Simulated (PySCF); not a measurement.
# C4H7BO2: a tour of settings, part 2 of 2

PySCF 2.14.0. Atoms count from 0. The steps go on from the part before.

### Step 4. Nuclear shieldings: mPW1PW91/6-311+G(2d,p)

Job settings and geometry (Å):

```
{"job": {"kind": "nmr", "xc": "mPW1PW91", "basis": "6-311+G(2d,p)", "pop": false, "scf": {"conv": 1e-08}}, "charge": 0, "multiplicity": 1}
C      2.425324     0.444960    -0.367423
C      1.143915     0.402105    -0.178332
C     -0.140154     0.288436     0.017725
C     -1.025422     1.504600     0.137504
B     -0.799377    -1.142761     0.137284
O     -0.096579    -2.297535    -0.046352
O     -2.110669    -1.230251     0.444695
H      2.855218     0.478422    -1.356630
H      3.121764     0.479141     0.455978
H     -0.437950     2.412569     0.251098
H     -1.688195     1.385671     0.990771
H     -1.644380     1.590138    -0.754428
H      0.829078    -2.186067    -0.257918
H     -2.433249    -2.129899     0.503862
```

Method: GIAO mPW1PW91/6-311+G(2d,p) NMR shielding, non-relativistic, gas phase.

Output:

```text
final grid: 116064 points
cycle   1  E = -331.8649197664  dE =  1.001e+00  |g| = 9.191e-01  |ddm| = 3.017e+01
cycle   2  E = -331.7146117851  dE =  1.503e-01  |g| = 1.306e+00  |ddm| = 3.648e+00
cycle   3  E = -332.0195700261  dE = -3.050e-01  |g| = 1.028e-01  |ddm| = 2.581e+00
cycle   4  E = -332.0217020449  dE = -2.132e-03  |g| = 4.267e-02  |ddm| = 1.512e-01
cycle   5  E = -332.0221168924  dE = -4.148e-04  |g| = 1.834e-02  |ddm| = 5.845e-02
cycle   6  E = -332.0221945006  dE = -7.761e-05  |g| = 3.497e-03  |ddm| = 1.950e-02
cycle   7  E = -332.0221971563  dE = -2.656e-06  |g| = 8.420e-04  |ddm| = 3.192e-03
cycle   8  E = -332.0221972787  dE = -1.224e-07  |g| = 4.632e-04  |ddm| = 1.148e-03
cycle   9  E = -332.0221973329  dE = -5.415e-08  |g| = 1.118e-04  |ddm| = 5.785e-04
cycle  10  E = -332.0221973360  dE = -3.171e-09  |g| = 1.891e-05  |ddm| = 1.473e-04
converged SCF energy = -332.0221973360

GIAO shielding tensors (ppm)
atom      isotropic    diamagn.    paramagn.     s11        s22        s33       span
  0 C      117.069     257.274    -140.205     33.109    144.234    173.865    140.756
  1 C      -33.718     271.263    -304.982    -75.086    -53.702     27.633    102.720
  2 C       94.195     246.289    -152.095     13.247    103.530    165.807    152.560
  3 C      171.500     249.239     -77.739    163.365    166.151    184.984     21.619
  4 B       77.298     190.208    -112.911     67.070     68.846     95.977     28.907
  5 O      221.057     389.273    -168.215    112.478    261.276    289.418    176.940
  6 O      223.737     388.400    -164.663    130.959    253.196    287.056    156.097
  7 H       27.375      31.437      -4.063     25.553     25.674     30.897      5.344
  8 H       27.346      31.384      -4.038     25.491     25.652     30.896      5.404
  9 H       30.273      32.097      -1.824     26.197     29.265     35.358      9.161
 10 H       30.062      31.918      -1.857     25.597     29.333     35.255      9.657
 11 H       30.156      31.378      -1.222     26.585     27.989     35.894      9.309
 12 H       27.917      34.383      -6.465     20.622     26.594     36.536     15.914
 13 H       28.488      29.580      -1.092     22.724     24.767     37.973     15.250
```

Wall time 29 s (1 thread of INTEL XEON PLATINUM 8581C at 2.10GHz, shared host); peak memory 0.88 GiB.

In short: δ C1 221.9, C2 94.0, C0 71.1, C3 16.7, H7 4.67, H12 3.82 ppm (means over like atoms).

### Step 5. Shielding tensors: PBE0/pcSseg-1

Same as in step 4 but for these lines:

```diff
@@ -1,4 +1,4 @@
-{"job": {"kind": "nmr", "xc": "mPW1PW91", "basis": "6-311+G(2d,p)", "pop": false, "scf": {"conv": 1e-08}}, "charge": 0, "multiplicity": 1}
+{"job": {"kind": "nmr", "xc": "PBE0", "basis": "pcSseg-1", "pop": true, "scf": {"max_cycle": 79}}, "charge": 0, "multiplicity": 1}
 C      2.425324     0.444960    -0.367423
-C      1.143915     0.402105    -0.178332
+C      1.400197     0.410676    -0.216150
 C     -0.140154     0.288436     0.017725
```

Method: GIAO PBE0/pcSseg-1 NMR shielding, non-relativistic, gas phase.

Output:

```text
final grid: 116064 points
cycle   1  E = -331.2111545168  dE =  1.316e+00  |g| = 9.646e-01  |ddm| = 3.653e+00
cycle   2  E = -331.1130523526  dE =  9.810e-02  |g| = 1.234e+00  |ddm| = 1.582e+00
cycle   3  E = -331.3862064163  dE = -2.732e-01  |g| = 1.268e-01  |ddm| = 9.409e-01
cycle   4  E = -331.3891908573  dE = -2.984e-03  |g| = 4.896e-02  |ddm| = 1.521e-01
cycle   5  E = -331.3895475628  dE = -3.567e-04  |g| = 3.482e-02  |ddm| = 7.559e-02
cycle   6  E = -331.3898763306  dE = -3.288e-04  |g| = 4.669e-03  |ddm| = 3.269e-02
cycle   7  E = -331.3898820378  dE = -5.707e-06  |g| = 1.534e-03  |ddm| = 5.870e-03
cycle   8  E = -331.3898825583  dE = -5.205e-07  |g| = 3.102e-04  |ddm| = 1.411e-03
cycle   9  E = -331.3898825812  dE = -2.292e-08  |g| = 1.295e-04  |ddm| = 4.152e-04
cycle  10  E = -331.3898825845  dE = -3.247e-09  |g| = 3.448e-05  |ddm| = 1.282e-04
cycle  11  E = -331.3898825846  dE = -1.626e-10  |g| = 1.904e-05  |ddm| = 3.402e-05
converged SCF energy = -331.3898825846

GIAO shielding tensors (ppm)
atom      isotropic    diamagn.    paramagn.     s11        s22        s33       span
  0 C      131.173     266.732    -135.559     37.109    160.919    195.490    158.382
  1 C      -45.417     271.296    -316.713   -165.574    -40.037     69.359    234.932
  2 C       66.943     261.929    -194.987     -1.179     62.094    139.912    141.091
  3 C      167.347     246.067     -78.721    155.788    165.380    180.873     25.085
  4 B       74.243     194.245    -120.002     61.972     66.811     93.944     31.972
  5 O      224.645     388.740    -164.095    129.715    267.752    276.469    146.754
  6 O      229.681     386.252    -156.571    145.564    255.195    288.283    142.719
  7 H       26.263      29.269      -3.006     22.898     24.047     31.844      8.946
  8 H       26.232      29.284      -3.052     22.843     24.013     31.841      8.998
  9 H       29.705      30.191      -0.486     25.207     28.834     35.073      9.866
 10 H       29.523      29.506       0.017     25.111     28.660     34.799      9.689
 11 H       29.584      29.186       0.398     25.640     27.487     35.624      9.984
 12 H       27.640      34.249      -6.609     20.427     25.897     36.596     16.169
 13 H       27.805      29.978      -2.173     21.787     23.661     37.968     16.182
```

It took 19 s on 1 thread of INTEL XEON PLATINUM 8581C at 2.10GHz, shared host; peak memory 0.74 GiB.

The run ended normally, but its values are not to be used for the molecule: one atom of the first bond was moved so that the bond is 0.8 times as long. Its HOMO lies at -6.00 eV, against -7.39 eV in step 3 (PBE0/pcSseg-1).

### Step 6. Shielding tensors: HCTH407/pcX-1

Same as in step 5 but for these lines:

```diff
@@ -1,4 +1,4 @@
-{"job": {"kind": "nmr", "xc": "PBE0", "basis": "pcSseg-1", "pop": true, "scf": {"max_cycle": 79}}, "charge": 0, "multiplicity": 1}
+{"job": {"kind": "nmr", "xc": "HCTH407", "basis": "pcX-1", "pop": true, "scf": {"conv": 0.001, "max_cycle": 78}}, "charge": 1, "multiplicity": 1}
 C      2.425324     0.444960    -0.367423
-C      1.400197     0.410676    -0.216150
+C      1.143915     0.402105    -0.178332
 C     -0.140154     0.288436     0.017725
```

With the program's defaults for keys left out, this is: HCTH407/pcX-1.

Output:

```text
KeyError: 'Element h (Z=1) not found in basis pcX-1 version 1'
```

Run time: 0.02 s. Hardware: 1 thread of INTEL XEON PLATINUM 8581C at 2.10GHz, shared host.

Why it failed: The basis pcX-1 has no functions for an element of the molecule, so the input was refused before any integral. Besides, the charge was set to +1 in this input. Cure: choose a basis that covers all elements, and undo the other change.

### Step 7. Side by side: NMR shifts

Shifts (ppm) of some atoms, chosen among heavy atoms and hydrogens apart, means over like atoms, with basis size and wall time:

| run | C1 | C2 | C0 | C3 | H7 | H12 | O5 | functions | time |
| --- | --- | --- | --- | --- | --- | --- | --- | --- | --- |
| PBE0/pcSseg-1 | 225.0 | 94.8 | 73.7 | 18.0 | 4.76 | 4.39 | 113.6 | 154 | 16 s |
| mPW1PW91/6-311+G(2d,p) | 221.9 | 94.0 | 71.1 | 16.7 | 4.67 | 3.82 | 104.6 | 231 | 29 s |

### Step 8. Outcome

This closing draws on all 2 parts.

```
                                                               quantity                                            value
                           largest coupling of the table (PBE/def2-SVP)                          1J(C,C) C0–C1, 240.2 Hz
                                 13C shifts against TMS (PBE0/pcSseg-1)                      225.0, 94.8, 73.7, 18.0 ppm
 1H shifts against TMS (PBE0/pcSseg-1, means over atoms taken as alike)                             4.76, 4.39, 1.90 ppm
                            11B shifts against BF3·OEt2 (PBE0/pcSseg-1)                                         25.8 ppm
17O shifts against H2O (PBE0/pcSseg-1, means over atoms taken as alike)                                        113.6 ppm
                         range of the shift of O5 (with its like atoms)                               104.6 to 113.6 ppm
                                          property runs in this session  5, of which 1 failed and 1 gave unsound results
```

**Reading.** Single values in the summary come from the first sound run of each kind (PBE/def2-SVP; PBE0/pcSseg-1), which need not be the best level. In the run at PBE/def2-SVP, the largest coupling of the table is C0–C1, 240.2 Hz, of which the Fermi-contact term gives 246.8 Hz. Couplings across rotatable bonds belong to this one conformer; where others are populated, the observed values are averages. C1 (central carbon of an allene) lies farthest downfield among carbon, at 225.0 ppm; the central sp carbon of an allene is among the most deshielded carbons of hydrocarbons. H7, H8 (mean) (hydrogen on a terminal carbon of a cumulated C=C=C unit) lies farthest downfield among hydrogen, at 4.76 ppm; a vinylic proton, deshielded by the sp2 carbon and the C=C anisotropy. At PBE0/pcSseg-1: Shielding is most anisotropic at O5, O6 (span 170 ppm, paramagnetic term -165 ppm). Among the atoms with a shift in every run: Across the 2 runs the shift of O5 (with its like atoms) moves most, between 104.6 (mPW1PW91/6-311+G(2d,p)) and 113.6 ppm (PBE0/pcSseg-1). Most of that comes from the computed reference, not from the atom's own shielding. Couplings from bases without tight functions are rough.

Hardware used for the timed runs behind this: one thread of Intel Xeon Platinum 8581C. The machines were shared with other jobs.
